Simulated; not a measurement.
# CdTeO4: a trial structure relaxed, part 3 of 3

The task: take a trial cell of CdTeO4 to zero force and stress.

DFT PBE, scalar-relativistic, plane waves, PAW. Earlier steps stand in the parts before.

### Step 4. Relaxation on the finer mesh

The end of the coarse run is made exact in the group found at a tolerance of 0.06 Å and reduced to its primitive cell.

Input file input.yaml:

```yaml
crystal:
  lattice:
    - [4.1508943614, 0.0, 0.0]
    - [-2.0754471807, 3.5947799654, 0.0]
    - [0.0, 0.0, 7.1597276113]
  atoms:
    - { symbol: Cd, position: [0.0, 0.0, 0.5] }
    - { symbol: Te, position: [0.0, 0.0, 0.0] }
    - { symbol: O, position: [0.3333333333, 0.6666666667, 0.8956059193] }
    - { symbol: O, position: [0.6666666667, 0.3333333333, 0.8956059193] }
    - { symbol: O, position: [0.6666666667, 0.3333333333, 0.1043940807] }
    - { symbol: O, position: [0.3333333333, 0.6666666667, 0.1043940807] }
basis:
  ecutwfc: 420
kpoints:
  mp_grid: { grid: [12, 12, 6] }
hamiltonian:
  xc: pbe
scf:
  occupations: { method: gaussian, width: 0.1 }
output:
  forces: true
  stress: true
  eigenvalues: true
relax:
  adjacent_minimum: "off"
  f_tol: 0.01
  max_steps: 80
  cell: { stress_tol: 0.05 }
```

Started as:

```
$ dft run input.yaml --threads 1 --pin off --max-ram 2560MiB --backend cpu --events-out ev --progress --plain --runs-dir out
```

Output:

```text
Warning: RAYON_NUM_THREADS=1 ignored (pool sized by the plan → 1); use --threads N
Engine: dft, x86_64-unknown-linux-gnu
Pseudopotentials: kind: paw
Pseudopotential: Cd, paw, valence charge 20, recommended cutoff 420 eV (normal), Cd.paw
Pseudopotential: Te, paw, valence charge 16, recommended cutoff 420 eV (normal), Te.paw
Pseudopotential: O, paw, valence charge 6, recommended cutoff 420 eV (normal), O.paw
Functional definition: PBE
  parameter kappa = 0.804
  parameter beta = 0.06672455060314922
  exchange = pbe_x(kappa = kappa, mu = beta*pi^2/3)
  correlation = pbe_c(beta = beta)
Crystal: 6 atoms, lattice volume = 106.834 Å³
Basis set: ecut = 420 eV, 2045 PW (Γ), exchange–correlation on 60×60×96 points (8 copies of the dense FFT grid, shifted against one another)
Bands: 36, of which v1, the nominal top of the filled ones, is band 30 counted from 1 (29 counted from 0)
Symmetry: 24 space group operations
Space group: P6/mmm (ITA 191), of the structure as read, at distance tolerance 4.7e-5 Å
k-points: 76 of 864
Non-local potential: Cd, projectors of the file, l = 0: 3, l = 1: 2, l = 2: 2, l = 3: 1
Non-local potential: Te, projectors of the file, l = 0: 2, l = 1: 2, l = 2: 2, l = 3: 2
Non-local potential: O, projectors of the file, l = 0: 2, l = 1: 2, l = 2: 1
PAW form: soft (Blöchl's): semilocal exchange-correlation on the pseudo side does not see the compensation charge
PAW one-centre angular grid: Cd, 590 points (default); XC on 64 Gauss nodes
PAW one-centre angular grid: Te, 590 points (default); XC on 64 Gauss nodes
PAW one-centre angular grid: O, 110 points (default); XC on 64 Gauss nodes
Initial density: superposition of atomic densities (neutral atoms: chi_scale 0, normalization atom), corrected by the library's trained network
Initial wavefunctions: pseudopotential atomic-orbital guess
Functional: x = pbe(κ = 0.804, μ = 0.2195149727645171), c = pbe(β = 0.06672455060314922)
SCF iter   1: F=—  HF=-17491.295095 eV  |F-HF|=—  |Δ(HF+E_count)|=         —  Δρ=1.17e-2  dr2=1.87e-1  ethr=1.77e-3  ⟨swp⟩=6.1  Hψ=10726  notcnv=0  defer=1
preconditioner: auto → LDOS  [metal: Δε(μ)=0.031 eV  Ē_g=10.492 eV  σ=0.100 eV  W_gap=0.17  n_scr=34 (ndim 8)  ℏωp=23.3 eV  f_vac=0.156  D(μ)=2.16/eV (n_scr^D=10)  β→1.0]
SCF iter   2: F=—  HF=-17491.299780 eV  |F-HF|=—  |Δ(HF+E_count)|=   4.68e-3  Δρ=1.18e-2  dr2=1.80e-1  ethr=3.12e-4  ⟨swp⟩=3.0  Hψ=5472  notcnv=0  defer=118
SCF iter   3: F=—  HF=-17491.257238 eV  |F-HF|=—  |Δ(HF+E_count)|=   4.25e-2  Δρ=1.05e-3  dr2=9.12e-4  ethr=3.00e-4  ⟨swp⟩=2.1  Hψ=4135  notcnv=0  defer=84
SCF iter   4: F=—  HF=-17491.257308 eV  |F-HF|=—  |Δ(HF+E_count)|=   7.04e-5  Δρ=5.15e-4  dr2=2.62e-4  ethr=1.52e-6  ⟨swp⟩=2.0  Hψ=5182  notcnv=0  defer=69
SCF iter   5: F=—  HF=-17491.257246 eV  |F-HF|=—  |Δ(HF+E_count)|=   6.26e-5  Δρ=7.23e-5  dr2=4.76e-6  ethr=4.37e-7  ⟨swp⟩=2.0  Hψ=4786  notcnv=0  defer=69
SCF iter   6: F=—  HF=-17491.257104 eV  |F-HF|=—  |Δ(HF+E_count)|=   1.42e-4  Δρ=2.47e-5  dr2=4.20e-7  ethr=7.94e-9  ⟨swp⟩=2.0  Hψ=4239  notcnv=0  defer=69
SCF iter   7: F=-17491.257105 eV  HF=-17491.257105 eV  |F-HF|=4.98e-9  |Δ(HF+E_count)|=   6.09e-7  Δρ=4.77e-6  dr2=2.06e-8  ethr=1.67e-10  ⟨swp⟩=9.6  Hψ=12411  notcnv=0
SCF 1 converged in 7 iterations: F = -17491.257105 eV  dr2 = 2.06e-8
relax step   1: F+E_penalty+E_count = -17491.25710455 eV  Δ(F+E_penalty+E_count) = +0.000e0 eV  max|allowed force component| = 6.681e-3 eV/Å  Δτ_max = 0.0000 Å  P = +0.095 GPa  Ω = 106.834 Å³  (7 SCF iters, dr2 threshold 1.00e-7 eV, accepted)
Crystal: 6 atoms, lattice volume = 107.175 Å³
Initial density: handed on by an earlier stage of this run
Initial wavefunctions: those handed on with the density
iter 1 solved again at ethr=5.29e-7 eV; its pass at ethr=3.10e-3 eV (dr2=3.17e-4 eV) is discarded
SCF iter   1: F=—  HF=-17491.256775 eV  |F-HF|=—  |Δ(HF+E_count)|=         —  Δρ=8.66e-4  dr2=2.82e-4  ethr=5.29e-7  ⟨swp⟩=2.0  Hψ=12176  notcnv=0
preconditioner: auto → LDOS  [metal: Δε(μ)=0.049 eV  Ē_g=10.466 eV  σ=0.100 eV  W_gap=0.27  n_scr=34 (ndim 8)  ℏωp=23.2 eV  f_vac=0.175  D(μ)=2.28/eV (n_scr^D=22)  β→1.0]
SCF iter   2: F=—  HF=-17491.256839 eV  |F-HF|=—  |Δ(HF+E_count)|=   6.40e-5  Δρ=4.86e-4  dr2=3.58e-4  ethr=4.70e-7  ⟨swp⟩=2.0  Hψ=4166  notcnv=0
SCF iter   3: F=—  HF=-17491.256743 eV  |F-HF|=—  |Δ(HF+E_count)|=   9.59e-5  Δρ=1.04e-4  dr2=8.99e-6  ethr=4.70e-7  ⟨swp⟩=2.0  Hψ=4015  notcnv=0
SCF iter   4: F=—  HF=-17491.256612 eV  |F-HF|=—  |Δ(HF+E_count)|=   1.30e-4  Δρ=3.28e-5  dr2=6.37e-7  ethr=1.50e-8  ⟨swp⟩=2.0  Hψ=4874  notcnv=0
SCF iter   5: F=-17491.256612 eV  HF=-17491.256612 eV  |F-HF|=3.38e-9  |Δ(HF+E_count)|=   1.59e-7  Δρ=5.85e-6  dr2=1.40e-8  ethr=1.21e-10  ⟨swp⟩=3.4  Hψ=12221  notcnv=0
SCF 2 converged in 5 iterations: F = -17491.256612 eV  dr2 = 1.40e-8
relax step   2: F+E_penalty+E_count = -17491.25661228 eV  Δ(F+E_penalty+E_count) = +4.923e-4 eV  max|allowed force component| = 8.393e-3 eV/Å  Δτ_max = 0.0021 Å  P = +0.024 GPa  Ω = 107.175 Å³  energy of the carried Pulay correction = -8.131e-4 eV  (5 SCF iters, dr2 threshold 7.24e-8 eV, accepted)
Crystal: 6 atoms, lattice volume = 108.031 Å³
Basis set: ecut = 420 eV, 2059 PW (Γ), exchange–correlation on 60×60×96 points (8 copies of the dense FFT grid, shifted against one another)
iter 1 solved again at ethr=4.05e-6 eV; its pass at ethr=3.10e-3 eV (dr2=2.43e-3 eV) is discarded
SCF iter   1: F=—  HF=-17491.255620 eV  |F-HF|=—  |Δ(HF+E_count)|=         —  Δρ=2.72e-3  dr2=2.25e-3  ethr=4.05e-6  ⟨swp⟩=2.0  Hψ=13876  notcnv=0
preconditioner: auto → LDOS  [metal: Δε(μ)=0.039 eV  Ē_g=10.460 eV  σ=0.100 eV  W_gap=0.22  n_scr=34 (ndim 8)  ℏωp=23.2 eV  f_vac=0.177  D(μ)=2.27/eV (n_scr^D=10)  β→1.0]
SCF iter   2: F=—  HF=-17491.255935 eV  |F-HF|=—  |Δ(HF+E_count)|=   3.16e-4  Δρ=1.28e-3  dr2=2.09e-3  ethr=3.74e-6  ⟨swp⟩=2.0  Hψ=4177  notcnv=0
SCF iter   3: F=—  HF=-17491.255357 eV  |F-HF|=—  |Δ(HF+E_count)|=   5.78e-4  Δρ=3.10e-4  dr2=1.01e-4  ethr=3.49e-6  ⟨swp⟩=2.0  Hψ=4030  notcnv=0
SCF iter   4: F=—  HF=-17491.255332 eV  |F-HF|=—  |Δ(HF+E_count)|=   2.50e-5  Δρ=9.02e-5  dr2=4.93e-6  ethr=1.68e-7  ⟨swp⟩=2.0  Hψ=4613  notcnv=0
SCF iter   5: F=—  HF=-17491.255282 eV  |F-HF|=—  |Δ(HF+E_count)|=   5.06e-5  Δρ=1.70e-5  dr2=1.30e-7  ethr=8.22e-9  ⟨swp⟩=2.0  Hψ=4946  notcnv=0
SCF iter   6: F=-17491.255282 eV  HF=-17491.255282 eV  |F-HF|=7.77e-9  |Δ(HF+E_count)|=   4.83e-8  Δρ=5.22e-6  dr2=9.56e-9  ethr=5.17e-11  ⟨swp⟩=5.6  Hψ=10737  notcnv=0
SCF 3 converged in 6 iterations: F = -17491.255282 eV  dr2 = 9.56e-9
relax step   3: F+E_penalty+E_count = -17491.25528181 eV  Δ(F+E_penalty+E_count) = +1.330e-3 eV  max|allowed force component| = 5.092e-3 eV/Å  Δτ_max = 0.0065 Å  P = -0.022 GPa  Ω = 108.031 Å³  energy of the carried Pulay correction = -2.609e-3 eV  (6 SCF iters, dr2 threshold 3.10e-8 eV, accepted)
Basis set: ecut = 420 eV, 2059 PW (Γ), exchange–correlation on 60×60×100 points (8 copies of the dense FFT grid, shifted against one another)
Initial wavefunctions: pseudopotential atomic-orbital guess (no wavefunctions were taken with the density)
iter 1 solved again at ethr=8.88e-8 eV; its pass at ethr=3.10e-3 eV (dr2=5.33e-5 eV) is discarded
SCF iter   1: F=—  HF=-17491.258120 eV  |F-HF|=—  |Δ(HF+E_count)|=         —  Δρ=1.27e-4  dr2=1.28e-6  ethr=8.88e-8  ⟨swp⟩=3.9  Hψ=18171  notcnv=0
preconditioner: auto → LDOS  [metal: Δε(μ)=0.044 eV  Ē_g=10.467 eV  σ=0.100 eV  W_gap=0.24  n_scr=34 (ndim 8)  ℏωp=23.2 eV  f_vac=0.179  D(μ)=2.28/eV (n_scr^D=22)  β→1.0]
SCF iter   2: F=—  HF=-17491.258238 eV  |F-HF|=—  |Δ(HF+E_count)|=   1.19e-4  Δρ=3.44e-5  dr2=1.06e-6  ethr=2.14e-9  ⟨swp⟩=2.0  Hψ=4345  notcnv=0
SCF iter   3: F=—  HF=-17491.258237 eV  |F-HF|=—  |Δ(HF+E_count)|=   6.75e-7  Δρ=1.08e-5  dr2=1.45e-7  ethr=1.76e-9  ⟨swp⟩=2.0  Hψ=4187  notcnv=0
SCF iter   4: F=—  HF=-17491.258238 eV  |F-HF|=—  |Δ(HF+E_count)|=   4.23e-7  Δρ=2.66e-6  dr2=4.96e-9  ethr=2.42e-10  ⟨swp⟩=2.0  Hψ=3845  notcnv=0
SCF iter   5: F=—  HF=-17491.258238 eV  |F-HF|=—  |Δ(HF+E_count)|=   2.23e-8  Δρ=7.90e-7  dr2=4.55e-10  ethr=8.26e-12  ⟨swp⟩=2.0  Hψ=5014  notcnv=0
SCF iter   6: F=-17491.258238 eV  HF=-17491.258238 eV  |F-HF|=8.73e-11  |Δ(HF+E_count)|=   1.16e-9  Δρ=2.20e-7  dr2=2.95e-11  ethr=1.00e-12  ⟨swp⟩=4.0  Hψ=11512  notcnv=0
SCF 4 converged in 6 iterations: F = -17491.258238 eV  dr2 = 2.95e-11
relax step   4: F+E_penalty+E_count = -17491.25823789 eV  Δ(F+E_penalty+E_count) = -2.956e-3 eV  max|allowed force component| = 3.683e-3 eV/Å  Δτ_max = 0.0000 Å  P = +0.025 GPa  Ω = 108.031 Å³  stress off target by 6.51e-2 GPa  SCF on the basis re-selected at this cell (its energy is not comparable with the rows above)  (6 SCF iters)
basis re-selected at this cell: Δ(F+E_penalty+E_count) = -2.956e-3 eV, ΔP = +0.046 GPa vs the last step (what re-selecting the basis moved, of the pressure what is left beyond the Pulay correction that the steps carried, after the strain that the cell walked since its last selection, with what the two solves' SCF thresholds leave and, on support functions, any second-order correction that the steps lacked; it is no measure of the basis error at this ecutwfc). The dense FFT grid was sized anew with the basis: this SCF ran on 30×30×50 points, the steps before it on 30×30×48, so part of this shift can come from that change (see relax.cell in the input reference). This SCF's stress stands 6.51e-2 GPa from its target on what of the cell is left free (relax.cell.stress_tol is 5.00e-2 GPa) and its largest allowed force component is 3.68e-3 eV/Å (relax.f_tol is 1.00e-2 eV/Å): not within both, so this SCF does not close the relaxation
Crystal: 6 atoms, lattice volume = 108.538 Å³
iter 1 solved again at ethr=1.42e-6 eV; its pass at ethr=3.10e-3 eV (dr2=8.55e-4 eV) is discarded
SCF iter   1: F=—  HF=-17491.257650 eV  |F-HF|=—  |Δ(HF+E_count)|=         —  Δρ=1.62e-3  dr2=7.86e-4  ethr=1.42e-6  ⟨swp⟩=2.0  Hψ=12237  notcnv=0
preconditioner: auto → LDOS  [metal: Δε(μ)=0.037 eV  Ē_g=10.462 eV  σ=0.100 eV  W_gap=0.20  n_scr=34 (ndim 8)  ℏωp=23.1 eV  f_vac=0.181  D(μ)=2.28/eV (n_scr^D=10)  β→1.0]
SCF iter   2: F=—  HF=-17491.257755 eV  |F-HF|=—  |Δ(HF+E_count)|=   1.05e-4  Δρ=7.45e-4  dr2=7.05e-4  ethr=1.31e-6  ⟨swp⟩=2.0  Hψ=4176  notcnv=0
SCF iter   3: F=—  HF=-17491.257562 eV  |F-HF|=—  |Δ(HF+E_count)|=   1.93e-4  Δρ=1.82e-4  dr2=3.50e-5  ethr=1.18e-6  ⟨swp⟩=2.0  Hψ=4023  notcnv=0
SCF iter   4: F=—  HF=-17491.257333 eV  |F-HF|=—  |Δ(HF+E_count)|=   2.28e-4  Δρ=5.36e-5  dr2=1.75e-6  ethr=5.83e-8  ⟨swp⟩=2.0  Hψ=4867  notcnv=0
SCF iter   5: F=—  HF=-17491.257326 eV  |F-HF|=—  |Δ(HF+E_count)|=   7.58e-6  Δρ=9.64e-6  dr2=3.81e-8  ethr=2.92e-9  ⟨swp⟩=2.0  Hψ=4861  notcnv=0
SCF iter   6: F=-17491.257326 eV  HF=-17491.257326 eV  |F-HF|=1.98e-9  |Δ(HF+E_count)|=   2.04e-8  Δρ=2.71e-6  dr2=2.99e-9  ethr=1.76e-11  ⟨swp⟩=5.1  Hψ=10057  notcnv=0
SCF 5 converged in 6 iterations: F = -17491.257326 eV  dr2 = 2.99e-9
relax step   5: F+E_penalty+E_count = -17491.25732591 eV  Δ(F+E_penalty+E_count) = +9.120e-4 eV  max|allowed force component| = 2.145e-3 eV/Å  Δτ_max = 0.0039 Å  P = +0.017 GPa  Ω = 108.538 Å³  energy of the carried Pulay correction = -1.075e-3 eV  (6 SCF iters, dr2 threshold 1.06e-8 eV, accepted)
iter 1 solved again at ethr=8.32e-8 eV; its pass at ethr=3.10e-3 eV (dr2=4.99e-5 eV) is discarded
SCF iter   1: F=—  HF=-17491.258502 eV  |F-HF|=—  |Δ(HF+E_count)|=         —  Δρ=6.15e-5  dr2=2.27e-7  ethr=8.32e-8  ⟨swp⟩=3.9  Hψ=18173  notcnv=0
preconditioner: auto → LDOS  [metal: Δε(μ)=0.040 eV  Ē_g=10.466 eV  σ=0.100 eV  W_gap=0.22  n_scr=34 (ndim 8)  ℏωp=23.1 eV  f_vac=0.181  D(μ)=2.28/eV (n_scr^D=22)  β→1.0]
SCF iter   2: F=—  HF=-17491.258380 eV  |F-HF|=—  |Δ(HF+E_count)|=   1.22e-4  Δρ=1.39e-5  dr2=1.71e-7  ethr=3.78e-10  ⟨swp⟩=2.7  Hψ=4917  notcnv=0
SCF iter   3: F=—  HF=-17491.258380 eV  |F-HF|=—  |Δ(HF+E_count)|=   1.42e-7  Δρ=4.45e-6  dr2=2.22e-8  ethr=2.86e-10  ⟨swp⟩=2.0  Hψ=4191  notcnv=0
SCF iter   4: F=—  HF=-17491.258380 eV  |F-HF|=—  |Δ(HF+E_count)|=   1.14e-7  Δρ=1.06e-6  dr2=6.56e-10  ethr=3.69e-11  ⟨swp⟩=2.0  Hψ=3850  notcnv=0
SCF iter   5: F=—  HF=-17491.258380 eV  |F-HF|=—  |Δ(HF+E_count)|=   5.42e-9  Δρ=4.58e-7  dr2=1.90e-10  ethr=1.09e-12  ⟨swp⟩=2.0  Hψ=5011  notcnv=0
SCF iter   6: F=-17491.258380 eV  HF=-17491.258380 eV  |F-HF|=4.37e-11  |Δ(HF+E_count)|=  1.02e-10  Δρ=1.65e-7  dr2=2.61e-11  ethr=1.00e-12  ⟨swp⟩=4.5  Hψ=9418  notcnv=0
SCF 6 converged in 6 iterations: F = -17491.258380 eV  dr2 = 2.61e-11
relax step   6: F+E_penalty+E_count = -17491.25838034 eV  Δ(F+E_penalty+E_count) = -1.054e-3 eV  max|allowed force component| = 2.707e-3 eV/Å  Δτ_max = 0.0000 Å  P = +0.025 GPa  Ω = 108.538 Å³  stress off target by 4.81e-2 GPa  SCF on the basis re-selected at this cell (its energy is not comparable with the rows above)  (6 SCF iters)
basis re-selected at this cell: Δ(F+E_penalty+E_count) = -1.054e-3 eV, ΔP = +0.009 GPa vs the last step (what re-selecting the basis moved, of the pressure what is left beyond the Pulay correction that the steps carried, after the strain that the cell walked since its last selection, with what the two solves' SCF thresholds leave and, on support functions, any second-order correction that the steps lacked; it is no measure of the basis error at this ecutwfc). This SCF's stress stands 4.81e-2 GPa from its target on what of the cell is left free (relax.cell.stress_tol is 5.00e-2 GPa) and its largest allowed force component is 2.71e-3 eV/Å (relax.f_tol is 1.00e-2 eV/Å): within both
SCF converged after 6 iterations
Free energy (F): -17491.258380 eV
Harris-Foulkes:  -17491.258380 eV  (|F-HF|=4.37e-11)
Internal energy: -17491.246957 eV  (E = F + TS)
E sigma→0 (E₀):  -17491.252669 eV
Entropy (-TS):   -0.011423 eV (-1.904 meV/atom)
Fermi energy:    6.736417 eV
--- Per-component energies (eV) ---
  E_band       = -919.510930
  E_kinetic    = 1374.167585
  E_local      = -7340.060040  (includes V_loc(G=0)·N_el)
  E_nonlocal   = -86.142631
  E_hartree    = 3441.932980
  E_xc         = -591.079757
  E_vxc        = -695.255565  (∫ρ·V_xc dr)
  E_paw        = -9371.895551  (= ΣΔE_a)
  E_vpaw       = -1056.095777  (= ΣTr[D̂ρ^β])
  E_aug_tail   = 0.009251  (compensation charges beyond the density's cutoff)
  E_ewald      = -4918.178795
  E_smearing   = -0.011423  (= −TS)
  E_closure    = 0.000000  (closes the sum)
  Σ components = -17491.258380   (vs F -17491.258380, Δ=0.00e0)
--- Forces (eV/Å), atoms counted from 1 ---
  atom   1  Cd     0.00000000     0.00000000     0.00000000
  atom   2  Te     0.00000000     0.00000000     0.00000000
  atom   3  O     -0.00000000     0.00000000    -0.00270732
  atom   4  O     -0.00000000    -0.00000000    -0.00270732
  atom   5  O     -0.00000000    -0.00000000     0.00270732
  atom   6  O     -0.00000000     0.00000000     0.00270732
  max |Σ_I F_I| component: 1.30e-16 eV/Å
--- Stress (GPa, compression-positive) ---
        0.013698       0.000000       0.000000
        0.000000       0.013698       0.000000
        0.000000      -0.000000       0.048141
  P = ⅓ Tr σ = 0.0252 GPa (0.252 kbar)
--- Band table (eV; the first three rows and the last of 76) ---
  k-point 0: bands = ["-94.9575", "-56.0235", "-56.0138", "-56.0138", "-33.1256", "-33.1256", "-32.9041", "-32.9041", "-32.8584", "-16.8453", "-14.7777", "-9.9688", "-8.0979", "-4.2654", "-0.8888", "-0.8444", "-0.8444", "-0.7963", "-0.7963", "-0.4021", "-0.3588", "-0.3588", "0.4605", "0.4605", "0.9910", "3.9398", "3.9398", "4.2524", "4.7082", "5.8280", "5.8280", "8.6797", "9.0169", "9.0169", "10.4980", "12.2859"]
  k-point 1: bands = ["-94.9575", "-56.0235", "-56.0138", "-56.0138", "-33.1256", "-33.1256", "-32.9042", "-32.9042", "-32.8584", "-16.8452", "-14.7777", "-9.9692", "-8.0979", "-4.2625", "-0.8946", "-0.8436", "-0.8436", "-0.7976", "-0.7976", "-0.3896", "-0.3597", "-0.3597", "0.4628", "0.4628", "0.9909", "3.8742", "3.9400", "3.9400", "5.1645", "5.8252", "5.8252", "8.7690", "9.0178", "9.0178", "10.4925", "11.7151"]
  k-point 2: bands = ["-94.9575", "-56.0235", "-56.0138", "-56.0138", "-33.1256", "-33.1256", "-32.9042", "-32.9042", "-32.8584", "-16.8452", "-14.7778", "-9.9702", "-8.0980", "-4.2568", "-0.9063", "-0.8421", "-0.8421", "-0.8001", "-0.8001", "-0.3631", "-0.3618", "-0.3618", "0.4672", "0.4672", "0.9915", "3.5080", "3.9403", "3.9403", "5.6984", "5.8200", "5.8200", "9.0194", "9.0194", "9.0832", "10.4818", "10.6668"]
  k-point 75: bands = ["-94.9575", "-56.0235", "-56.0140", "-56.0140", "-33.1250", "-33.1250", "-32.9051", "-32.9051", "-32.8552", "-15.7713", "-15.7713", "-9.0434", "-9.0434", "-6.7669", "-0.8734", "-0.8733", "-0.8733", "-0.7982", "-0.7982", "-0.2553", "-0.2553", "0.5137", "0.5137", "1.4952", "2.0153", "3.3870", "4.9113", "4.9113", "6.1525", "6.7861", "7.9530", "8.7799", "8.7799", "8.8160", "8.8160", "10.6345"]
--- Relaxed structure (4 steps of the walk, 4 accepted, 2 SCFs on fresh bases) ---
  F+E_penalty+E_count = -17491.25838034 eV   max|allowed force component| = 2.707e-3 eV/Å   (the final SCF, on the basis selected at the relaxed cell)
  cell:  # Å, volume = 108.5383 Å³
    - [4.150426111181193, 4.043491896211863e-33, -1.2340636728803104e-18]
    - [-2.0752130555905963, 3.59437444881317, 6.170318364401521e-19]
    - [-2.1285918126427475e-18, -6.00579617907873e-33, 7.275571182706071]
  atoms:
    - { symbol: Cd, position: [-8.666684749742561e-34, -4.003298301262296e-34, 0.5] }
    - { symbol: Te, position: [3.7001345115152e-34, 1.5328614313383488e-34, 3.028612906374645e-20] }
    - { symbol: O, position: [0.33333333333333337, 0.6666666666666667, 0.8973518628484127] }
    - { symbol: O, position: [0.6666666666666667, 0.33333333333333337, 0.8973518628484127] }
    - { symbol: O, position: [0.6666666666666667, 0.33333333333333337, 0.10264813715158722] }
    - { symbol: O, position: [0.33333333333333337, 0.6666666666666667, 0.10264813715158722] }
```

Wall time 2.9 min (1 thread of Intel Xeon at 2.50GHz (Skylake/Cascade Lake), shared host); peak memory 0.56 GiB.

The steps of the relaxation:

| step | energy from step 1 (eV/cell) | largest force component (eV/Å) | pressure (GPa) | volume (Å³) |
| --- | --- | --- | --- | --- |
| 1 | 0.0000 | 0.0067 | 0.10 | 106.83 |
| 2 | 0.0005 | 0.0084 | 0.02 | 107.18 |
| 3 | 0.0018 | 0.0051 | -0.02 | 108.03 |
| 4 | -0.0011 | 0.0037 | 0.02 | 108.03 |
| 5 | -0.0002 | 0.0021 | 0.02 | 108.54 |
| 6 | -0.0013 | 0.0027 | 0.03 | 108.54 |

Step 1 is the start. Steps 4, 6 each repeat the geometry before them on a plane-wave basis chosen anew, so the energy can jump there without any move. The walk judges its steps with a correction for the finite basis (Pulay term) that this column leaves out, so accepted steps can climb here and lower ones be refused.

|  | before | after | change |
| --- | --- | --- | --- |
| a (Å) | 4.151 | 4.150 | 0.0 % |
| b (Å) | 4.151 | 4.150 | 0.0 % |
| c (Å) | 7.160 | 7.276 | +1.6 % |
| volume (Å³/atom) | 17.81 | 18.09 | +1.6 % |
| shortest distance (Å) | 1.495 | 1.494 | -0.1 % |
| space group (0.01 Å) | P6/mmm | P6/mmm | same |

Forces and stress were held to the start's 24 operations: a distortion of lower symmetry was not tested.

### Step 5. Summary of results

This closing draws on all 3 parts. Changes of volume or cell count from the first structure of part 1.

| quantity | value |
| --- | --- |
| symmetry at the end (tolerance 0.05 Å) | space group P6/mmm (No. 191) |
| conventional cell | a = 4.150 Å, b = 4.150 Å, c = 7.276 Å, α = 90.00°, β = 90.00°, γ = 120.00° |
| volume | 18.09 Å³/atom |
| energy over the elements (uncorrected; H, N, O, F and Cl as molecules) | +0.51 eV/atom |
| gap on the mesh | none (metal) |

What this shows: The space group P6/mmm (No. 191) is kept, and the volume per atom grows by 8.2 % from the first guess. With a positive formation energy it can't be a ground state. No finished test with a distortion of lower symmetry is shown, so the end may be a saddle point. Spin-orbit coupling is left out for Te. Layers here are held mostly by dispersion, which this level lacks, so their spacing and the stiffness across them are unreliable there.
